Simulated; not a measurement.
# interstitial O in Si: molecular dynamics

Runs: 170 steps of 1 fs under a Nosé-Hoover thermostat at 1200 K; 100 steps of 1 fs under a Langevin thermostat at 1680 K. The host cell (diamond) has 16 atoms; the extra atom is the last.

Program: an electronic-structure code. Level of theory: DFT PBE, plane waves, PAW, scalar-relativistic, collinear spin. These are calculated values, not measurements.

**1. The structure to begin with**

The cell holds 17 atoms (OSi16): a = 7.679 Å, b = 7.679 Å, c = 7.679 Å, α = 60.00°, β = 60.00°, γ = 60.00°.

The coordinates stand in the first input below.

**2. Preparing the start**

Input file input.yaml:

```yaml
accuracy: low
crystal:
  lattice:
    - [0.0, 5.43, 5.43]
    - [5.43, 0.0, 5.43]
    - [5.43, 5.43, 0.0]
  atoms:
    - { symbol: Si, position: [0.0, 0.0, 0.0] }
    - { symbol: Si, position: [0.125, 0.125, 0.125] }
    - { symbol: Si, position: [0.0, 0.0, 0.5] }
    - { symbol: Si, position: [0.125, 0.125, 0.625] }
    - { symbol: Si, position: [0.0, 0.5, 0.0] }
    - { symbol: Si, position: [0.125, 0.625, 0.125] }
    - { symbol: Si, position: [0.0, 0.5, 0.5] }
    - { symbol: Si, position: [0.125, 0.625, 0.625] }
    - { symbol: Si, position: [0.5, 0.0, 0.0] }
    - { symbol: Si, position: [0.625, 0.125, 0.125] }
    - { symbol: Si, position: [0.5, 0.0, 0.5] }
    - { symbol: Si, position: [0.625, 0.125, 0.625] }
    - { symbol: Si, position: [0.5, 0.5, 0.0] }
    - { symbol: Si, position: [0.625, 0.625, 0.125] }
    - { symbol: Si, position: [0.5, 0.5, 0.5] }
    - { symbol: Si, position: [0.625, 0.625, 0.625] }
    - { symbol: O, position: [0.8213065, 0.7978189, 0.5580469], spin: 1.0 }
magnetization:
  spin_polarized: true
basis:
  ecutwfc: 420.0
kpoints:
  mp_grid: { grid: [2, 2, 2] }
hamiltonian:
  xc: pbe
  pseudopotentials: { kind: paw, paw: { folder: soft_1 } }
scf:
  occupations: { method: fermi_dirac, width: 0.05 }
  lower_state_search: "off"
relax:
  f_tol: 0.08
  max_steps: 25
  adjacent_minimum: "off"
```

The run is started by

```console
$ dft run input.yaml --threads 1 --pin off --max-ram 3072MiB --backend cpu --events-out ev --progress --plain --runs-dir out
```

The log of the run (excerpt; [...] marks lines left out):

```text
Warning: RAYON_NUM_THREADS=1 ignored (pool sized by the plan → 1); use --threads N
[...]
Pseudopotentials: kind: paw
Pseudopotential: Si, paw, valence charge 4, recommended cutoff 420 eV (normal), <dir>
Pseudopotential: O, paw, valence charge 6, recommended cutoff 420 eV (normal), <dir>
Functional definition: PBE
[...]
Crystal: 17 atoms, lattice volume = 320.206 Å³
Basis set: ecut = 420 eV, 6231 PW (Γ), exchange–correlation on 108×108×108 points (8 copies of the dense FFT grid, shifted against one another)
Bands: 53, of which v1, the nominal top of the filled ones, is band 35 counted from 1 (34 counted from 0)
Symmetry: 1 space group operations
Space group: P1 (ITA 1), of the structure as read, at distance tolerance 6.8e-5 Å
Magnetic group: BNS 1.1 (UNI 1), of the structure as read, at distance tolerance 6.8e-5 Å
k-points: 8
[...]
WARN: the starting moments were not kept: the SCF closed with an absolute magnetisation of 9.1e-4 μB, where they sum to 1 μB in size (1 site). That is at most 0.1 of that sum. Measured as dr2_m measures the in/out step, that magnetisation stands 4.3e-8 eV from none, at or under the [...]
relax step   1: F+E_penalty+E_count = -10736.48341071 eV  Δ(F+E_penalty+E_count) = +0.000e0 eV  max|allowed force component| = 5.261e-1 eV/Å  Δτ_max = 0.0000 Å  (13 SCF iters, dr2 threshold 1.00e-4 eV, accepted)
[...]
relax step   2: F+E_penalty+E_count = -10736.53260947 eV  Δ(F+E_penalty+E_count) = -4.920e-2 eV  max|allowed force component| = 7.566e-1 eV/Å  Δτ_max = 0.0312 Å  (6 SCF iters, dr2 threshold 1.73e-5 eV, accepted)
[...]
relax step   3: F+E_penalty+E_count = -10736.76267576 eV  Δ(F+E_penalty+E_count) = -2.301e-1 eV  max|allowed force component| = 1.341e0 eV/Å  Δτ_max = 0.1933 Å  (8 SCF iters, dr2 threshold 3.58e-5 eV, accepted)
```

**3. The log goes on: start relaxed**

Output, continued:

```text
preconditioner: auto → Kerker (q_TF=auto, 2.118 Å⁻¹)  [metal: Δε(μ)=0.061 eV  Ē_g=8.122 eV  σ=0.050 eV  W_gap=0.30  n_scr=58 (ndim 8)  ℏωp=17.1 eV  f_vac=0.000  D(μ)=3.61/eV (n_scr^D=14)]
spin=Collinear: Kerker preconditioning applied to the charge; magnetization (m = ρ↑ − ρ↓) channel mixes plain (no charge-response kernel on spin).
the starting moments were not kept: the SCF closed with an absolute magnetisation of 1.0e-4 μB, where they sum to 1 μB in size (1 site). That is at most 0.1 of that sum. Measured as dr2_m measures the in/out step, that magnetisation stands 2.1e-9 eV from none, at or under the dr2_threshold of 1.0e-4 eV: it is no larger than a step whose dr2_m would equal this threshold.
relax step   4: F+E_penalty+E_count = -10737.04883615 eV  Δ(F+E_penalty+E_count) = -2.862e-1 eV  max|allowed force component| = 7.557e-1 eV/Å  Δτ_max = 0.1947 Å  (7 SCF iters, dr2 threshold 1.00e-4 eV, accepted)
preconditioner: auto → Resta (q_TF=auto, 2.118 Å⁻¹)  ε∞=5.4  [insulator: Δε(μ)=0.152 eV  Ē_g=8.158 eV  σ=0.050 eV  W_gap=0.64  n_scr=58 (ndim 8)  ℏωp=17.1 eV  f_vac=0.000  D(μ)=1.57/eV (n_scr^D=0)  ε∞_Penn≈5.4]
spin=Collinear: Resta preconditioning applied to the charge; magnetization (m = ρ↑ − ρ↓) channel mixes plain (no charge-response kernel on spin).
the starting moments were not kept: the SCF closed with an absolute magnetisation of 6.2e-5 μB, where they sum to 1 μB in size (1 site). That is at most 0.1 of that sum. Measured as dr2_m measures the in/out step, that magnetisation stands 3.6e-10 eV from none, at or under the dr2_threshold of 1.0e-4 eV: it is no larger than a step whose dr2_m would equal this threshold.
relax step   5: F+E_penalty+E_count = -10737.32889798 eV  Δ(F+E_penalty+E_count) = -2.801e-1 eV  max|allowed force component| = 1.318e0 eV/Å  Δτ_max = 0.1952 Å  (7 SCF iters, dr2 threshold 1.00e-4 eV, accepted)
preconditioner: auto → Resta (q_TF=auto, 2.118 Å⁻¹)  ε∞=5.4  [insulator: Δε(μ)=0.280 eV  Ē_g=8.161 eV  σ=0.050 eV  W_gap=0.89  n_scr=58 (ndim 8)  ℏωp=17.1 eV  f_vac=0.000  D(μ)=0.54/eV (n_scr^D=0)  ε∞_Penn≈5.4]
spin=Collinear: Resta preconditioning applied to the charge; magnetization (m = ρ↑ − ρ↓) channel mixes plain (no charge-response kernel on spin).
the starting moments were not kept: the SCF closed with an absolute magnetisation of 6.8e-5 μB, where they sum to 1 μB in size (1 site). That is at most 0.1 of that sum. Measured as dr2_m measures the in/out step, that magnetisation stands 3.0e-10 eV from none, at or under the dr2_threshold of 1.0e-4 eV: it is no larger than a step whose dr2_m would equal this threshold.
relax step   6: F+E_penalty+E_count = -10737.72115850 eV  Δ(F+E_penalty+E_count) = -3.923e-1 eV  max|allowed force component| = 1.333e0 eV/Å  Δτ_max = 0.1952 Å  (7 SCF iters, dr2 threshold 1.00e-4 eV, accepted)
preconditioner: auto → Resta (q_TF=auto, 2.118 Å⁻¹)  ε∞=5.4  [insulator: Δε(μ)=0.368 eV  Ē_g=8.194 eV  σ=0.050 eV  W_gap=0.95  n_scr=58 (ndim 8)  ℏωp=17.1 eV  f_vac=0.000  D(μ)=0.24/eV (n_scr^D=0)  ε∞_Penn≈5.4]
spin=Collinear: Resta preconditioning applied to the charge; magnetization (m = ρ↑ − ρ↓) channel mixes plain (no charge-response kernel on spin).
the starting moments were not kept: the SCF closed with an absolute magnetisation of 2.5e-5 μB, where they sum to 1 μB in size (1 site). That is at most 0.1 of that sum. Measured as dr2_m measures the in/out step, that magnetisation stands 6.4e-11 eV from none, at or under the dr2_threshold of 1.0e-4 eV: it is no larger than a step whose dr2_m would equal this threshold.
relax step   7: F+E_penalty+E_count = -10738.26407932 eV  Δ(F+E_penalty+E_count) = -5.429e-1 eV  max|allowed force component| = 1.648e0 eV/Å  Δτ_max = 0.1952 Å  (7 SCF iters, dr2 threshold 1.00e-4 eV, accepted)
preconditioner: auto → Resta (q_TF=auto, 2.118 Å⁻¹)  ε∞=5.4  [insulator: Δε(μ)=0.343 eV  Ē_g=8.203 eV  σ=0.050 eV  W_gap=0.94  n_scr=58 (ndim 8)  ℏωp=17.1 eV  f_vac=0.000  D(μ)=0.38/eV (n_scr^D=0)  ε∞_Penn≈5.4]
spin=Collinear: Resta preconditioning applied to the charge; magnetization (m = ρ↑ − ρ↓) channel mixes plain (no charge-response kernel on spin).
the starting moments were not kept: the SCF closed with an absolute magnetisation of 1.5e-4 μB, where they sum to 1 μB in size (1 site). That is at most 0.1 of that sum. Measured as dr2_m measures the in/out step, that magnetisation stands 2.2e-9 eV from none, at or under the dr2_threshold of 1.0e-4 eV: it is no larger than a step whose dr2_m would equal this threshold.
relax step   8: F+E_penalty+E_count = -10738.55726403 eV  Δ(F+E_penalty+E_count) = -2.932e-1 eV  max|allowed force component| = 2.695e0 eV/Å  Δτ_max = 0.1947 Å  (6 SCF iters, dr2 threshold 1.00e-4 eV, accepted)
preconditioner: auto → Resta (q_TF=auto, 2.118 Å⁻¹)  ε∞=5.4  [insulator: Δε(μ)=0.438 eV  Ē_g=8.173 eV  σ=0.050 eV  W_gap=0.97  n_scr=58 (ndim 8)  ℏωp=17.1 eV  f_vac=0.000  D(μ)=0.16/eV (n_scr^D=0)  ε∞_Penn≈5.4]
spin=Collinear: Resta preconditioning applied to the charge; magnetization (m = ρ↑ − ρ↓) channel mixes plain (no charge-response kernel on spin).
the starting moments were not kept: the SCF closed with an absolute magnetisation of 5.6e-5 μB, where they sum to 1 μB in size (1 site). That is at most 0.1 of that sum. Measured as dr2_m measures the in/out step, that magnetisation stands 2.0e-10 eV from none, at or under the dr2_threshold of 1.0e-4 eV: it is no larger than a step whose dr2_m would equal this threshold.
relax step   9: F+E_penalty+E_count = -10738.79792469 eV  Δ(F+E_penalty+E_count) = -2.407e-1 eV  max|allowed force component| = 1.013e0 eV/Å  Δτ_max = 0.2000 Å  (7 SCF iters, dr2 threshold 1.00e-4 eV, accepted)
preconditioner: auto → Resta (q_TF=auto, 2.118 Å⁻¹)  ε∞=5.4  [insulator: Δε(μ)=0.492 eV  Ē_g=8.170 eV  σ=0.050 eV  W_gap=0.98  n_scr=58 (ndim 8)  ℏωp=17.1 eV  f_vac=0.000  D(μ)=0.09/eV (n_scr^D=0)  ε∞_Penn≈5.4]
spin=Collinear: Resta preconditioning applied to the charge; magnetization (m = ρ↑ − ρ↓) channel mixes plain (no charge-response kernel on spin).
the starting moments were not kept: the SCF closed with an absolute magnetisation of 5.1e-5 μB, where they sum to 1 μB in size (1 site). That is at most 0.1 of that sum. Measured as dr2_m measures the in/out step, that magnetisation stands 1.5e-10 eV from none, at or under the dr2_threshold of 1.0e-4 eV: it is no larger than a step whose dr2_m would equal this threshold.
relax step  10: F+E_penalty+E_count = -10738.86700357 eV  Δ(F+E_penalty+E_count) = -6.908e-2 eV  max|allowed force component| = 8.482e-2 eV/Å  Δτ_max = 0.1224 Å  (7 SCF iters, dr2 threshold 1.00e-4 eV, accepted)
preconditioner: auto → Resta (q_TF=auto, 2.118 Å⁻¹)  ε∞=5.4  [insulator: Δε(μ)=0.511 eV  Ē_g=8.167 eV  σ=0.050 eV  W_gap=0.99  n_scr=58 (ndim 8)  ℏωp=17.1 eV  f_vac=0.000  D(μ)=0.08/eV (n_scr^D=0)  ε∞_Penn≈5.4]
spin=Collinear: Resta preconditioning applied to the charge; magnetization (m = ρ↑ − ρ↓) channel mixes plain (no charge-response kernel on spin).
the starting moments were not kept: the SCF closed with an absolute magnetisation of 2.7e-6 μB, where they sum to 1 μB in size (1 site). That is at most 0.1 of that sum. Measured as dr2_m measures the in/out step, that magnetisation stands 3.3e-13 eV from none, at or under the dr2_threshold of 1.0e-7 eV: it is no larger than a step whose dr2_m would equal this threshold.
relax step  11: F+E_penalty+E_count = -10738.86695197 eV  Δ(F+E_penalty+E_count) = +5.159e-5 eV  max|allowed force component| = 6.589e-2 eV/Å  Δτ_max = 0.0543 Å  (8 SCF iters, accepted)
Magnetization: -0.0000 μB (35.0000 up, 35.0000 down)
Absolute magnetization: 0.0000 μB (∫|ρ↑−ρ↓|, with the PAW one-centre terms)
Spin contamination: 0.0000 ħ² per cell (⟨S²⟩ above its minimum at these occupations)
Per-site moments (μB) at R_I (Å): [(-3.236659657553317e-9, 0.9691821870433245), (-1.4271429747781521e-8, 0.9686222477998169), (8.659312346559684e-9, 0.9700347488345), (7.06006843385786e-9, 0.9562429022890572), (1.5402343091066232e-9, 0.9662396206830339), (3.895418484671169e-8, 0.9560861123618801), (-5.063899149429304e-9, 0.6863638229695717), (-1.956516403187227e-8, 0.9603257376256541), (9.925700628358856e-9, 0.968461240200636), (-2.1031572165222622e-8, 0.9666511722198072), (3.5194510698532495e-8, 0.9613448132273221), (-1.1171932468582956e-8, 0.9698915865084964), (-4.0105339020244246e-8, 0.9559990839946136), (1.1734800533723566e-8, 0.968461240200636), (-1.054059786227626e-8, 0.9568622737019932), (-4.8290442912288066e-9, 0.6863248234008276), (-2.0953891302739885e-7, 0.6863248234008276)]
Free energy (F): -10738.866952 eV
[...]
Harris-Foulkes:  -10738.866952 eV  (|F-HF|=1.00e-9)
Internal energy: -10738.865694 eV  (E = F + TS)
E sigma→0 (E₀):  -10738.866323 eV
Entropy (-TS):   -0.001258 eV (-0.074 meV/atom)
Fermi energy:    6.608062 eV
--- Per-component energies (eV) ---
  E_band       = 66.028303
  E_kinetic    = 830.889716
  E_local      = -989.569668  (includes V_loc(G=0)·N_el)
  E_nonlocal   = 417.725499
  E_hartree    = 367.788295
  E_xc         = -976.826023
  E_vxc        = -857.999924  (∫ρ·V_xc dr)
  E_paw        = -8349.514825  (= ΣΔE_a)
  E_vpaw       = -70.595479  (= ΣTr[D̂ρ^β])
  E_aug_tail   = 0.001388  (compensation charges beyond the density's cutoff)
  E_ewald      = -2039.360076
  E_smearing   = -0.001258  (= −TS)
  E_closure    = -0.000000  (closes the sum)
  Σ components = -10738.866952   (vs F -10738.866952, Δ=0.00e0)
--- Forces (eV/Å), atoms counted from 1 ---
  atom   1  Si     0.00800151     0.00030586     0.01414083
  atom   2  Si     0.01266794     0.01603278    -0.01516536
  atom   3  Si     0.01514900    -0.02990737     0.00805146
  atom   4  Si     0.04100850     0.02867860     0.01853353
  atom   5  Si    -0.01798239    -0.00556745    -0.01144641
  atom   6  Si    -0.04469646     0.02966924     0.03670655
  atom   7  Si    -0.05117605    -0.04624205    -0.00264393
  atom   8  Si     0.01811562    -0.01426606    -0.04264331
  atom   9  Si    -0.01590169    -0.02794416     0.01858938
  atom  10  Si     0.00262431    -0.00017777    -0.02726771
  atom  11  Si    -0.03754256     0.06589144     0.01655506
  atom  12  Si     0.01300318    -0.05444127     0.02375910
  atom  13  Si     0.00694944     0.00887150    -0.00827426
  atom  14  Si     0.02086370     0.02224628    -0.02115790
  atom  15  Si     0.00884539    -0.00748330     0.01428158
  atom  16  Si    -0.00451119    -0.01836800    -0.01900746
  atom  17  O      0.02458314     0.03269537    -0.00301348
  max |Σ_I F_I| component: 6.34e-6 eV/Å
--- Relaxed structure (11 steps of the walk, 11 accepted, 0 SCFs on fresh bases) ---
  F+E_penalty+E_count = -10738.86695197 eV   max|allowed force component| = 6.589e-2 eV/Å
  atoms:
    - { symbol: Si, position: [-0.015797015609551497, 0.0008284991664180312, 0.017378749550301397] }
    - { symbol: Si, position: [0.12589506749966006, 0.12376951011145954, 0.12694883293881254] }
    - { symbol: Si, position: [0.001735230764908008, -0.006319568992297403, 0.5021425307369901] }
    - { symbol: Si, position: [0.07329980086978413, 0.15134164856293927, 0.6437556300057646] }
    - { symbol: Si, position: [0.01719318599004016, 0.49799538725613557, -0.010913153864811564] }
    - { symbol: Si, position: [0.12691751223425396, 0.6249078136093602, 0.12566544792857143] }
    - { symbol: Si, position: [0.04744063791082098, 0.5073755490526715, 0.49136560893123915] }
    - { symbol: Si, position: [0.18200664516866766, 0.6191788011081476, 0.616033522623481] }
    - { symbol: Si, position: [0.5003847761165587, 0.0009328695178525692, -0.0013747819532666516] }
    - { symbol: Si, position: [0.6088703787301395, 0.13003528580283713, 0.13516496480228812] }
    - { symbol: Si, position: [0.44462573357059676, 0.04233266320681095, 0.5082389703559844] }
    - { symbol: Si, position: [0.6258591497417538, 0.12070701183221616, 0.6236759117263357] }
    - { symbol: Si, position: [0.49656244184971876, 0.503499469279898, -0.0008123173680747442] }
    - { symbol: Si, position: [0.6417556572902448, 0.6270486164705578, 0.10651750510875047] }
    - { symbol: Si, position: [0.5535005287904998, 0.4924342556258602, 0.48039321587542905] }
    - { symbol: Si, position: [0.5782473620607281, 0.6707152083318594, 0.6333282306977008] }
    - { symbol: O, position: [0.8128094070211769, 0.6910358800572745, 0.5605380319045052] }
```

Wall time 2.4 min (1 thread of Arm Neoverse V2, shared host); peak memory 0.66 GiB.

Step by step:

```tsv
step	energy from step 1 (eV/cell)	largest force component (eV/Å)
1	0.0000	0.5261
2	-0.0492	0.7566
3	-0.2793	1.3408
4	-0.5654	0.7557
5	-0.8455	1.3177
6	-1.2377	1.3330
7	-1.7807	1.6479
8	-2.0739	2.6953
9	-2.3145	1.0134
10	-2.3836	0.0848
11	-2.3835	0.0659
```

Step 1 is the start.

The atom that moved most is O17, by 0.84 Å.

**4. Run 1**

170 steps of 1 fs under a Nosé-Hoover thermostat at 1200 K, from the relaxed start.

Input file input.yaml:

```yaml
accuracy: low
crystal:
  lattice:
    - [0.0, 5.43, 5.43]
    - [5.43, 0.0, 5.43]
    - [5.43, 5.43, 0.0]
  atoms:
    - { symbol: Si, position: [-0.01579702, 0.0008285, 0.01737875] }
    - { symbol: Si, position: [0.12589507, 0.12376951, 0.12694883] }
    - { symbol: Si, position: [0.00173523, -0.00631957, 0.50214253] }
    - { symbol: Si, position: [0.0732998, 0.15134165, 0.64375563] }
    - { symbol: Si, position: [0.01719319, 0.49799539, -0.01091315] }
    - { symbol: Si, position: [0.12691751, 0.62490781, 0.12566545] }
    - { symbol: Si, position: [0.04744064, 0.50737555, 0.49136561] }
    - { symbol: Si, position: [0.18200665, 0.6191788, 0.61603352] }
    - { symbol: Si, position: [0.50038478, 0.00093287, -0.00137478] }
    - { symbol: Si, position: [0.60887038, 0.13003529, 0.13516496] }
    - { symbol: Si, position: [0.44462573, 0.04233266, 0.50823897] }
    - { symbol: Si, position: [0.62585915, 0.12070701, 0.62367591] }
    - { symbol: Si, position: [0.49656244, 0.50349947, -0.00081232] }
    - { symbol: Si, position: [0.64175566, 0.62704862, 0.10651751] }
    - { symbol: Si, position: [0.55350053, 0.49243426, 0.48039322] }
    - { symbol: Si, position: [0.57824736, 0.67071521, 0.63332823] }
    - { symbol: O, position: [0.81280941, 0.69103588, 0.56053803] }
magnetization:
  spin_polarized: true
basis:
  ecutwfc: 420.0
kpoints:
  mp_grid: { grid: [2, 2, 2] }
hamiltonian:
  xc: pbe
  pseudopotentials: { kind: paw, paw: { folder: soft_1 } }
scf:
  occupations: { method: fermi_dirac, width: 0.05 }
  lower_state_search: "off"
md:
  timestep: 1
  n_steps: 170
  ensemble: nvt_nose_hoover
  temperature: 1200.0
  initial_velocities: maxwell_boltzmann
  seed: 705110
  nose_hoover: { tau: 100.0, chain_length: 1 }
```

The run is started by

```console
$ dft run input.yaml --threads 1 --pin off --max-ram 3072MiB --backend cpu --events-out ev --progress --plain --runs-dir out
```

The log of the run (excerpt; [...] marks lines left out):

```text
Warning: md: disabling space-group detection — thermal motion breaks the input geometry's symmetry, so no spatial operation reduces the k-mesh or symmetrises the density; time reversal is kept, so that k and −k are solved as one point where they differ and the mesh holds both, and exact [...]
Warning: RAYON_NUM_THREADS=1 ignored (pool sized by the plan → 1); use --threads N
[...]
Pseudopotentials: kind: paw
Pseudopotential: Si, paw, valence charge 4, recommended cutoff 420 eV (normal), <dir>
Pseudopotential: O, paw, valence charge 6, recommended cutoff 420 eV (normal), <dir>
Functional definition: PBE
[...]
md step     6: t =     6.00 fs  T =  1003.1 K  F+E_penalty+E_count = -10738.45872513 eV  E_kin = 2.074601 eV  conserved = -10736.38435530 eV  (6 SCF iters)
[...]
md step     9: t =     9.00 fs  T =   806.8 K  F+E_penalty+E_count = -10738.05109082 eV  E_kin = 1.668503 eV  conserved = -10736.38355330 eV  (6 SCF iters)
md step    10: t =    10.00 fs  T =   739.0 K  F+E_penalty+E_count = -10737.91023659 eV  E_kin = 1.528313 eV  conserved = -10736.38328664 eV  (6 SCF iters)
md step    11: t =    11.00 fs  T =   673.4 K  F+E_penalty+E_count = -10737.77397386 eV  E_kin = 1.392774 eV  conserved = -10736.38303907 eV  (6 SCF iters)
```

**5. The output, continued: dynamics from the start**

The log, continued (excerpt; [...] marks lines left out):

```text
md step    12: t =    12.00 fs  T =   612.0 K  F+E_penalty+E_count = -10737.64620258 eV  E_kin = 1.265769 eV  conserved = -10736.38282076 eV  (6 SCF iters)
[...]
md step    29: t =    29.00 fs  T =   654.3 K  F+E_penalty+E_count = -10737.70846209 eV  E_kin = 1.353234 eV  conserved = -10736.38385044 eV  (6 SCF iters)
[...]
  atom   4  Si    -1.52574917    -1.65452393     0.25748606
  atom   5  Si    -2.24625416     2.05436135     1.54456313
  atom   6  Si     0.13480470    -0.50378986    -0.08951729
  atom   7  Si    -1.01842658    -0.26173538    -0.25003901
  atom   8  Si     0.71512019     1.00890209    -0.55651884
[...]
--- MD trajectory: 170 steps, t = 0.0 → 170.0 fs ---
  final state: T = 1327.3 K   F+E_penalty+E_count = -10736.85705196 eV   E_kin = 2.745083 eV
  conserved energy: peak-to-peak 3.777e-3 eV (2.222e-4 eV/atom) over 170.0 fs
```

Wall time 16 min (1 thread of Arm Neoverse V2, shared host); peak memory 0.62 GiB.

[end of part 1 of 3]
